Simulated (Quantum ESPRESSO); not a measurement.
Crystal: Mo.

```
Mo
1.0
    -1.62000    1.62000    1.62000
     1.62000   -1.62000    1.62000
     1.62000    1.62000   -1.62000
Mo
1
Direct
  0.00000 0.00000 0.00000
```

The cell was built by a generator and needn't be a form met in nature.

Base run:

- Program: Quantum ESPRESSO 7.5
- Functional: PBE
- Potentials or basis: GBRV 1.5 PBE
- Cutoff: 612 eV
- Density cutoff: 4898 eV
- k mesh: 18 × 18 × 18
- Occupations: methfessel-paxton, width 0.1 eV
- Spin: no spin polarisation

Its results: band gap on the k mesh none (metal or under the smearing width); pressure -17.2 GPa.

The run is repeated on the same cell with these changes: functional from PBE to LDA; potentials or basis from GBRV 1.5 PBE to GBRV 1.5 LDA. What comes out?

Band gap on the k mesh none (metal or under the smearing width); pressure -28.0 GPa.

Caveats: so large a pressure means that the cell lies far from this level's equilibrium, or that cutoff or potentials fall short (some runs); the pressure on the cell as given is tens of GPa (some runs).

Not every run made on this cell is shown here.

Wall times: LDA single point, 12 s on one thread of Intel Xeon 6975P-C (Granite Rapids); PBE single point, 25 s on one thread of Intel Xeon Platinum 8488C (Sapphire Rapids). Launch command: `OMP_NUM_THREADS=1 pw.x -in pw.in > pw.out`. This isn't a like-for-like benchmark. The hosts were shared, so the times are rough.
